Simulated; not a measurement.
# Al3NiW: from a guess to a relaxed structure, part 3 of 4

The task: take a trial cell of Al3NiW to zero force and stress.

DFT PBE, scalar-relativistic, plane waves, PAW. The steps go on from the part before.

## Step 4: Final relaxation

The end of the coarse run is made exact in the group found at a tolerance of 0.06 Å and reduced to its primitive cell.

Input file input.yaml:

```yaml
crystal:
  lattice:
    - [4.8337658319, 0.0, 0.0]
    - [0.0, 4.8337658319, 0.0]
    - [0.0, 0.0, 4.8337658319]
  atoms:
    - { symbol: Al, position: [0.0, 0.5, 0.5] }
    - { symbol: Al, position: [0.5, 0.0, 0.5] }
    - { symbol: Al, position: [0.5, 0.5, 0.0] }
    - { symbol: Ni, position: [0.0, 0.0, 0.0], spin: -0.94 }
    - { symbol: W, position: [0.5, 0.5, 0.5], spin: -0.42 }
basis:
  ecutwfc: 420
kpoints:
  mp_grid: { grid: [8, 8, 8] }
hamiltonian:
  xc: pbe
scf:
  occupations: { method: gaussian, width: 0.1 }
output:
  forces: true
  stress: true
  eigenvalues: true
  populations: true
  write_density: true
  write_potential: true
  elf: true
  volumetric_format: npy
magnetization:
  spin_polarized: true
relax:
  adjacent_minimum: "off"
  f_tol: 0.01
  max_steps: 80
  cell: { stress_tol: 0.05 }
```

Launch:

```console
> dft run input.yaml --threads 1 --pin off --max-ram 2560MiB --backend cpu --events-out ev --progress --plain --runs-dir out
```

The log of the run:

```text
Warning: RAYON_NUM_THREADS=1 ignored (pool sized by the plan → 1); use --threads N
Engine: dft, aarch64-unknown-linux-gnu
Pseudopotentials: kind: paw
Pseudopotential: Al, paw, valence charge 3, recommended cutoff 420 eV (normal), Al.paw
Pseudopotential: Ni, paw, valence charge 18, recommended cutoff 420 eV (normal), Ni.paw
Pseudopotential: W, paw, valence charge 14, recommended cutoff 420 eV (normal), W.paw
Functional definition: PBE
  parameter kappa = 0.804
  parameter beta = 0.06672455060314922
  exchange = pbe_x(kappa = kappa, mu = beta*pi^2/3)
  correlation = pbe_c(beta = beta)
Crystal: 5 atoms, lattice volume = 112.942 Å³
Basis set: ecut = 420 eV, 2205 PW (Γ), exchange–correlation on 72×72×72 points (8 copies of the dense FFT grid, shifted against one another)
Bands: 27, of which v1, the nominal top of the filled ones, is band 21 counted from 1 (20 counted from 0)
Symmetry: 48 space group operations
Space group: Pm-3m (ITA 221), of the structure as read, at distance tolerance 4.8e-5 Å
Magnetic group: BNS 221.92 (UNI 1594), of the structure as read, at distance tolerance 4.8e-5 Å
k-points: 35 of 512
Non-local potential: Al, projectors of the file, l = 0: 2, l = 1: 2, l = 2: 1
Non-local potential: Ni, projectors of the file, l = 0: 3, l = 1: 2, l = 2: 3, l = 3: 1
Non-local potential: W, projectors of the file, l = 0: 3, l = 1: 2, l = 2: 2, l = 3: 1
PAW form: soft (Blöchl's): semilocal exchange-correlation on the pseudo side does not see the compensation charge
PAW one-centre angular grid: Al, 110 points (default); XC on 64 Gauss nodes
PAW one-centre angular grid: Ni, 590 points (default); XC on 64 Gauss nodes
PAW one-centre angular grid: W, 590 points (default); XC on 64 Gauss nodes
Initial density: superposition of atomic densities (chi_scale 0.1, normalization cell, long waves kept (reshape's long-wave potential 0.01 eV rms))
Starting moments: Σ|m| = 1.36 μB on 2 of 5 sites
Initial wavefunctions: pseudopotential atomic-orbital guess
Functional: x = pbe(κ = 0.804, μ = 0.2195149727645171), c = pbe(β = 0.06672455060314922)
SCF iter   1: F=—  HF=-17829.632752 eV  |F-HF|=—  |Δ(HF+E_count)|=         —  Δρ=8.41e-2 (↑8.41e-2 ↓6.26e-2)  dr2=1.74e1  dr2_m=1.48e-1  M=-1.074 μB ∫|m|=1.130 μB  β_m=0.30  ethr=3.10e-3  ⟨swp⟩=6.3  Hψ=8486  notcnv=0
Mixer restart at iter 1: flushing history
preconditioner: auto → Kerker (q_TF=auto, 2.304 Å⁻¹)  [metal: Δε(μ)=0.022 eV  Ē_g=4.702 eV  σ=0.100 eV  W_gap=0.12  n_scr=26 (ndim 8)  ℏωp=17.5 eV  f_vac=0.000  D(μ)=5.21/eV (n_scr^D=32)]
spin=Collinear: Kerker preconditioning applied to the charge; magnetization (m = ρ↑ − ρ↓) channel mixes plain (no charge-response kernel on spin).
SCF iter   2: F=—  HF=-17830.873050 eV  |F-HF|=—  |Δ(HF+E_count)|=    1.24e0  Δρ=1.89e-2 (↑1.89e-2 ↓1.49e-2)  dr2=1.22e0  dr2_m=7.17e-2  M=-1.398 μB ∫|m|=1.474 μB  β_m=0.30  ethr=3.10e-3  ⟨swp⟩=3.0  Hψ=5040  notcnv=0  defer=76
SCF iter   3: F=—  HF=-17830.976947 eV  |F-HF|=—  |Δ(HF+E_count)|=   1.04e-1  Δρ=1.56e-2 (↑1.43e-2 ↓1.56e-2)  dr2=1.20e0  dr2_m=1.92e-2  M=-1.340 μB ∫|m|=1.434 μB  β_m=0.59  ethr=2.98e-3  ⟨swp⟩=1.9  Hψ=2718  notcnv=0  defer=75
SCF iter   4: F=—  HF=-17831.247840 eV  |F-HF|=—  |Δ(HF+E_count)|=   2.71e-1  Δρ=1.07e-2 (↑9.16e-3 ↓1.07e-2)  dr2=2.96e-1  dr2_m=1.37e-3  M=-1.292 μB ∫|m|=1.481 μB  β_m=0.70  ethr=2.92e-3  ⟨swp⟩=2.3  Hψ=3395  notcnv=0  defer=75
SCF iter   5: F=—  HF=-17831.313852 eV  |F-HF|=—  |Δ(HF+E_count)|=         —  Δρ=1.89e-3 (↑1.62e-3 ↓1.89e-3)  dr2=1.04e-2  dr2_m=1.13e-3  M=-1.275 μB ∫|m|=1.451 μB  β_m=0.70  ethr=7.23e-4  ⟨swp⟩=2.0  Hψ=3193  notcnv=0  defer=74
Mixer restart at iter 5: flushing history
SCF iter   6: F=—  HF=-17831.318997 eV  |F-HF|=—  |Δ(HF+E_count)|=   5.14e-3  Δρ=1.18e-3 (↑1.18e-3 ↓1.01e-3)  dr2=4.22e-3  dr2_m=5.32e-4  M=-1.283 μB ∫|m|=1.463 μB  β_m=0.85  ethr=2.53e-5  ⟨swp⟩=1.0  Hψ=1890  notcnv=0  defer=74
SCF iter   7: F=—  HF=-17831.320798 eV  |F-HF|=—  |Δ(HF+E_count)|=   1.80e-3  Δρ=1.38e-3 (↑1.38e-3 ↓6.62e-4)  dr2=2.74e-3  dr2_m=1.88e-4  M=-1.306 μB ∫|m|=1.491 μB  β_m=0.68  ethr=1.03e-5  ⟨swp⟩=2.1  Hψ=2859  notcnv=0  defer=74
SCF iter   8: F=—  HF=-17831.320979 eV  |F-HF|=—  |Δ(HF+E_count)|=   1.81e-4  Δρ=5.38e-4 (↑5.38e-4 ↓4.97e-4)  dr2=9.14e-4  dr2_m=9.38e-6  M=-1.300 μB ∫|m|=1.486 μB  β_m=0.57  ethr=6.69e-6  ⟨swp⟩=2.0  Hψ=3220  notcnv=0  defer=74
SCF iter   9: F=—  HF=-17831.320898 eV  |F-HF|=—  |Δ(HF+E_count)|=   8.09e-5  Δρ=2.96e-4 (↑2.96e-4 ↓1.80e-4)  dr2=1.08e-4  dr2_m=4.53e-5  M=-1.305 μB ∫|m|=1.493 μB  β_m=0.78  ethr=2.23e-6  ⟨swp⟩=2.0  Hψ=2285  notcnv=0  defer=74
SCF iter  10: F=—  HF=-17831.320987 eV  |F-HF|=—  |Δ(HF+E_count)|=   8.86e-5  Δρ=3.37e-4 (↑3.37e-4 ↓8.97e-5)  dr2=1.35e-4  dr2_m=2.44e-5  M=-1.308 μB ∫|m|=1.497 μB  β_m=0.89  ethr=2.64e-7  ⟨swp⟩=2.1  Hψ=2409  notcnv=0  defer=74
SCF iter  11: F=—  HF=-17831.321015 eV  |F-HF|=—  |Δ(HF+E_count)|=   2.83e-5  Δρ=6.25e-5 (↑6.25e-5 ↓1.43e-5)  dr2=6.31e-6  dr2_m=1.19e-6  M=-1.308 μB ∫|m|=1.498 μB  β_m=0.95  ethr=2.64e-7  ⟨swp⟩=2.2  Hψ=2711  notcnv=0  defer=74
SCF iter  12: F=—  HF=-17831.320981 eV  |F-HF|=—  |Δ(HF+E_count)|=   3.37e-5  Δρ=3.58e-5 (↑3.58e-5 ↓7.83e-6)  dr2=1.97e-6  dr2_m=2.43e-7  M=-1.308 μB ∫|m|=1.499 μB  β_m=0.97  ethr=1.54e-8  ⟨swp⟩=1.7  Hψ=2278  notcnv=0  defer=74
SCF iter  13: F=—  HF=-17831.320981 eV  |F-HF|=—  |Δ(HF+E_count)|=   3.63e-8  Δρ=4.19e-6 (↑4.19e-6 ↓1.36e-6)  dr2=4.15e-8  dr2_m=4.92e-9  M=-1.309 μB ∫|m|=1.499 μB  β_m=0.99  ethr=4.80e-9  ⟨swp⟩=2.0  Hψ=2267  notcnv=0  defer=74
SCF iter  14: F=—  HF=-17831.320981 eV  |F-HF|=—  |Δ(HF+E_count)|=   4.63e-9  Δρ=2.83e-6 (↑2.83e-6 ↓3.47e-7)  dr2=9.88e-9  dr2_m=1.88e-9  M=-1.309 μB ∫|m|=1.499 μB  β_m=0.99  ethr=1.01e-10  ⟨swp⟩=2.1  Hψ=2624  notcnv=0  defer=74
SCF iter  15: F=—  HF=-17831.320981 eV  |F-HF|=—  |Δ(HF+E_count)|=   2.19e-9  Δρ=5.54e-6 (↑5.54e-6 ↓5.49e-7)  dr2=4.60e-8  dr2_m=6.86e-9  M=-1.309 μB ∫|m|=1.499 μB  β_m=1.00  ethr=2.41e-11  ⟨swp⟩=10.0  Hψ=11654  notcnv=0
SCF iter  16: F=-17831.320981 eV  HF=-17831.320981 eV  |F-HF|=3.27e-11  |Δ(HF+E_count)|=   1.38e-9  Δρ=1.52e-7 (↑1.52e-7 ↓2.43e-8)  dr2=3.65e-11  dr2_m=6.31e-12  M=-1.309 μB ∫|m|=1.499 μB  ethr=2.41e-11  ⟨swp⟩=6.0  Hψ=8518  notcnv=0
SCF 1 converged in 16 iterations: F = -17831.320981 eV  dr2 = 3.65e-11
relax step   1: F+E_penalty+E_count = -17831.32098123 eV  Δ(F+E_penalty+E_count) = +0.000e0 eV  max|allowed force component| = 7.323e-29 eV/Å  Δτ_max = 0.0000 Å  P = -0.312 GPa  Ω = 112.942 Å³  (16 SCF iters, accepted)
[... 16 lines left out ...]
relax step   2: F+E_penalty+E_count = -17831.32166010 eV  Δ(F+E_penalty+E_count) = -6.789e-4 eV  max|allowed force component| = 3.408e-29 eV/Å  Δτ_max = 0.0000 Å  P = -0.056 GPa  Ω = 112.459 Å³  energy of the carried Pulay correction = +1.234e-4 eV  (8 SCF iters, dr2 threshold 2.43e-7 eV, accepted)
[... 14 lines left out ...]
relax step   3: F+E_penalty+E_count = -17831.32170494 eV  Δ(F+E_penalty+E_count) = -4.484e-5 eV  max|allowed force component| = 1.337e-29 eV/Å  Δτ_max = 0.0000 Å  P = +0.000 GPa  Ω = 112.355 Å³  energy of the carried Pulay correction = +1.501e-4 eV  (9 SCF iters, dr2 threshold 7.71e-9 eV, accepted)
[... 16 lines left out ...]
relax step   4: F+E_penalty+E_count = -17831.32156774 eV  Δ(F+E_penalty+E_count) = +1.372e-4 eV  max|allowed force component| = 5.391e-30 eV/Å  Δτ_max = 0.0000 Å  P = -0.001 GPa  Ω = 112.355 Å³  stress off target by 9.32e-4 GPa  SCF on the basis re-selected at this cell (its energy is not comparable with the rows above)  (11 SCF iters)
basis re-selected at this cell: Δ(F+E_penalty+E_count) = +1.372e-4 eV, ΔP = -0.001 GPa vs the last step (what re-selecting the basis moved, of the pressure what is left beyond the Pulay correction that the steps carried, after the strain that the cell walked since its last selection, with what the two solves' SCF thresholds leave and, on support functions, any second-order correction that the steps lacked; it is no measure of the basis error at this ecutwfc). This SCF's stress stands 9.32e-4 GPa from its target on what of the cell is left free (relax.cell.stress_tol is 5.00e-2 GPa) and its largest allowed force component is 5.39e-30 eV/Å (relax.f_tol is 1.00e-2 eV/Å): within both
an SCF from ferrimagnetic starting moments (0.00, 0.00, 0.00, 0.94, -2.00 Bohr magnetons, atom by atom) was not made, so that it is not known whether that order lies lower: the deck asks for what bars it, or types moments that do (magnetization.spin_polarized, in the input reference, names some of the keys), or the run goes by scf.lower_state_search: light, the default, which as a rule tries one only behind a close that has lost an order of both signs, or on which an open d or half-filled 4f shell of a PAW file has lost a moment that was set nearer to Hund's than to what is left; or, under a Hubbard U, one that names an f shell that the input leaves bare beside given moments, or a larger moment for a shell of low spin that is given one. standard, with a start from the atoms, tries one behind each close (in a relaxation, ahead of its steps or at their end). To set out from that order, type those moments (crystal.atoms[].spin; where shells were raised to Hund's moment, beside crystal.symmetry.detect: false) under scf.lower_state_search: light. The bands of the close that named these starting moments, or of the one ahead of a search that led to it (under cold or Methfessel-Paxton smearing those of the Gaussian ahead of it) read a cost of +43.92 meV for the turn to them, carried on from a small turn (+43.92 by the pairs of d shells alone)
SCF converged after 11 iterations
Magnetization: -1.2994 μB (19.8503 up, 21.1497 down)
Absolute magnetization: 1.4888 μB (∫|ρ↑−ρ↓|, with the PAW one-centre terms)
Spin contamination: 0.0440 ħ² per cell (⟨S²⟩ above its minimum at these occupations)
Per-site moments (μB) at R_I (Å): [(-0.010471934285586064, 0.9952319183530433), (-0.010471934285586043, 0.9952319183530433), (-0.010471934285586114, 0.9952319183530433), (-0.8240290789190057, 1.4074704766414665), (-0.26510788898235604, 0.9952319183530433)]
Free energy (F): -17831.321568 eV
Harris-Foulkes:  -17831.321568 eV  (|F-HF|=0.00e0)
Internal energy: -17831.290568 eV  (E = F + TS)
E sigma→0 (E₀):  -17831.306068 eV
Entropy (-TS):   -0.031000 eV (-6.200 meV/atom)
Fermi energy:    6.607781 eV
--- Per-component energies (eV) ---
  E_band       = -725.579038
  E_kinetic    = 795.524327
  E_local      = -6824.636901  (includes V_loc(G=0)·N_el)
  E_nonlocal   = 691.060840
  E_hartree    = 2862.089263
  E_xc         = -461.563167
  E_vxc        = -422.233269  (∫ρ·V_xc dr)
  E_paw        = -11610.380279  (= ΣΔE_a)
  E_vpaw       = -689.473256  (= ΣTr[D̂ρ^β])
  E_aug_tail   = 0.000458  (compensation charges beyond the density's cutoff)
  E_ewald      = -3283.385108
  E_smearing   = -0.031000  (= −TS)
  E_closure    = 0.000000  (closes the sum)
  Σ components = -17831.321568   (vs F -17831.321568, Δ=0.00e0)
--- Forces (eV/Å), atoms counted from 1 ---
  atom   1  Al     0.00000000    -0.00000000     0.00000000
  atom   2  Al     0.00000000     0.00000000     0.00000000
  atom   3  Al     0.00000000    -0.00000000    -0.00000000
  atom   4  Ni     0.00000000     0.00000000     0.00000000
  atom   5  W     -0.00000000     0.00000000    -0.00000000
  max |Σ_I F_I| component: 4.60e-30 eV/Å
--- Stress (GPa, compression-positive) ---
       -0.000932       0.000000       0.000000
        0.000000      -0.000932       0.000000
        0.000000       0.000000      -0.000932
  P = ⅓ Tr σ = -0.0009 GPa (-0.009 kbar)
--- Band table (eV; the first three rows and the last of 70) ---
  k-point 0 ↑: bands = ["-95.1830", "-65.5757", "-55.6354", "-55.6354", "-55.6354", "-29.9916", "-29.9916", "-29.9916", "-1.0258", "2.9365", "2.9365", "5.8825", "5.8825", "5.8825", "5.9941", "5.9941", "6.0283", "6.0283", "6.0283", "6.7992", "6.7992", "6.7992", "6.8570", "10.5098", "10.5098", "10.8132", "10.8132"]
[... 3 lines left out ...]
--- Relaxed structure (3 steps of the walk, 3 accepted, 1 SCFs on fresh bases) ---
  F+E_penalty+E_count = -17831.32156774 eV   max|allowed force component| = 5.391e-30 eV/Å   (the final SCF, on the basis selected at the relaxed cell)
  cell:  # Å, volume = 112.3546 Å³
    - [4.82536687686324, 5.779984089283242e-34, 0.0]
    - [5.779984089283242e-34, 4.82536687686324, 0.0]
    - [0.0, 0.0, 4.82536687686324]
  atoms:
    - { symbol: Al, position: [-4.772890660164237e-37, 0.5, 0.5] }
    - { symbol: Al, position: [0.5, 7.263094483742098e-38, 0.5] }
    - { symbol: Al, position: [0.5, 0.5, 3.112754778198921e-38] }
    - { symbol: Ni, position: [8.196920915352583e-37, -3.4240302556292613e-37, -1.6341962586299274e-37] }
    - { symbol: W, position: [0.5, 0.5, 0.5] }
--- Löwdin populations: 5 sites ---
  site symbol       q [e]    m [muB]
     0     Al      2.9886     0.0052
     1     Al      2.9886     0.0052
     2     Al      2.9886     0.0052
     3     Ni     17.3403    -0.8215
     4      W     14.4503    -0.4959
  spilling = 0.005938 (of n_electrons = 41.000000)
```

Wall time 2.3 min (1 thread of Arm Neoverse N1, shared host); peak memory 0.51 GiB.

Relaxation path:

```csv
step,E - E(step 1) (eV/cell),largest force component (eV/Å),pressure (GPa),volume (Å³)
1,0.0000,0.0000,-0.31,112.94
2,-0.0007,0.0000,-0.06,112.46
3,-0.0007,0.0000,0.00,112.35
4,-0.0006,0.0000,0.00,112.35
```

Step 1 is the start. Step 4 repeats the geometry before it on a plane-wave basis chosen anew for that cell, so its energy need not be comparable with the rows above.

|  | before | after | change |
| --- | --- | --- | --- |
| a (Å) | 4.834 | 4.825 | -0.2 % |
| b (Å) | 4.834 | 4.825 | -0.2 % |
| c (Å) | 4.834 | 4.825 | -0.2 % |
| volume (Å³/atom) | 22.59 | 22.47 | -0.5 % |
| shortest distance (Å) | 2.417 | 2.413 | -0.2 % |
| space group (0.01 Å) | Pm-3m | Pm-3m | same |

Forces and stress were held to the start's 48 operations: a distortion of lower symmetry was not tested.

Site by site:

```csv
atom,moment in the atom's sphere (μB),Löwdin electrons
Al1,-0.01,2.99
Al2,-0.01,2.99
Al3,-0.01,2.99
Ni4,-0.82,17.34
W5,-0.27,14.45
```

The Löwdin counts miss 0.24 of the 41 electrons, which the atomic orbitals do not span, so they are no charges.

Density in a lattice plane of the grid's cell (edges 4.83 and 4.83 Å, at 0.500 of the third edge), which holds Al and W.

Ten even steps from ' ' (0.03 e/Å³) to '@' (5.15 e/Å³):
```
                                                
                                                
                                                
                                                
                        ..                      
                    ..........                  
                  ..--======--..                
              ....--**%%@@%%**--....            
              ..--**@@@@@@@@@@**--..            
            ....--##@@@@%%@@@@##--....          
              ..--**@@@@@@@@@@**--..            
              ....--**%%@@%%**--....            
                  ..--======--..                
                    ..........                  
                        ..                      
                                                
                                                
                                                
                                                
                                                
```
Columns run along the first of these edges and rows up along the second, over one cell in 24 and 20 even steps from the bottom left corner. Atoms in the plane (fractional): Al at (1.00, 0.50), Al at (0.50, 0.00), W at (0.50, 0.50).

ELF in the same plane.

Values, 12 rows by 12 columns:
```
0.07 0.12 0.27 0.52 0.58 0.19 0.03 0.19 0.58 0.52 0.27 0.12
0.21 0.27 0.40 0.56 0.71 0.72 0.66 0.72 0.71 0.56 0.40 0.27
0.43 0.52 0.56 0.50 0.47 0.49 0.52 0.49 0.47 0.50 0.56 0.52
0.32 0.58 0.71 0.47 0.25 0.42 0.58 0.42 0.25 0.47 0.71 0.58
0.10 0.19 0.72 0.49 0.42 0.67 0.58 0.67 0.42 0.49 0.72 0.19
0.47 0.03 0.66 0.52 0.58 0.58 0.08 0.58 0.58 0.52 0.66 0.03
0.10 0.19 0.72 0.49 0.42 0.67 0.58 0.67 0.42 0.49 0.72 0.19
0.32 0.58 0.71 0.47 0.25 0.42 0.58 0.42 0.25 0.47 0.71 0.58
0.43 0.52 0.56 0.50 0.47 0.49 0.52 0.49 0.47 0.50 0.56 0.52
0.21 0.27 0.40 0.56 0.71 0.72 0.66 0.72 0.71 0.56 0.40 0.27
0.07 0.12 0.27 0.52 0.58 0.19 0.03 0.19 0.58 0.52 0.27 0.12
0.04 0.07 0.21 0.43 0.32 0.10 0.47 0.10 0.32 0.43 0.21 0.07
```
Columns run along the first of these edges and rows up along the second, over one cell in 12 and 12 even steps from the bottom left corner. Atoms in the plane (fractional): Al at (1.00, 0.50), Al at (0.50, 0.00), W at (0.50, 0.50).

Both are smooth fields of the valence electrons: close to the nuclei they are not physical.

Spin density (up less down) in a lattice plane of the grid's cell (edges 4.83 and 4.83 Å, at 0.500 of the third edge), which holds Al and W.

Ten even steps from ' ' (-0.07 e/Å³) to '@' (0.00 e/Å³):
```
@@@@@@@@@@@@@@@@@@@@@@@@@@@@@@@@@@@@@@@@@@@@@@@@
@@@@@@@@@@@@@@@@@@@@@@@@@@@@@@@@@@@@@@@@@@@@@@@@
@@@@@@@@@@@@@@@@@@@@@@@@@@@@@@@@@@@@@@@@@@@@@@@@
@@@@@@@@@@@@@@%%%%%%%%%%%%%%%%%%%%%%@@@@@@@@@@@@
@@@@@@@@@@@@%%%%######%%%%%%######%%%%@@@@@@@@@@
@@@@@@@@@@%%%%##******##%%##******##%%%%@@@@@@@@
@@@@@@@@%%%%##**++----++**++----++**##%%%%@@@@@@
@@@@@@@@%%%%##**==..  ::==::  ..==**##%%%%@@@@@@
@@@@@@@@@@%%%%##++--..::--::..--++##%%%%@@@@@@@@
@@@@@@@@@@%%%%%%##++==--==--==++##%%%%%%@@@@@@@@
@@@@@@@@@@%%%%##++--..::--::..--++##%%%%@@@@@@@@
@@@@@@@@%%%%##**==..  ::==::  ..==**##%%%%@@@@@@
@@@@@@@@%%%%##**++----++**++----++**##%%%%@@@@@@
@@@@@@@@@@%%%%##******##%%##******##%%%%@@@@@@@@
@@@@@@@@@@@@%%%%######%%%%%%######%%%%@@@@@@@@@@
@@@@@@@@@@@@@@%%%%%%%%%%%%%%%%%%%%%%@@@@@@@@@@@@
@@@@@@@@@@@@@@@@@@@@@@@@@@@@@@@@@@@@@@@@@@@@@@@@
@@@@@@@@@@@@@@@@@@@@@@@@@@@@@@@@@@@@@@@@@@@@@@@@
@@@@@@@@@@@@@@@@@@@@@@@@@@@@@@@@@@@@@@@@@@@@@@@@
@@@@@@@@@@@@@@@@@@@@@@@@@@@@@@@@@@@@@@@@@@@@@@@@
```
Columns run along the first of these edges and rows up along the second, over one cell in 24 and 20 even steps from the bottom left corner. Atoms in the plane (fractional): Al at (1.00, 0.50), Al at (0.50, 0.00), W at (0.50, 0.50).

The highest ELF values outside the cores: 0.74 beside Al, off the lines to its neighbours, 1.0 Å from Al.

[end of part 3 of 4]
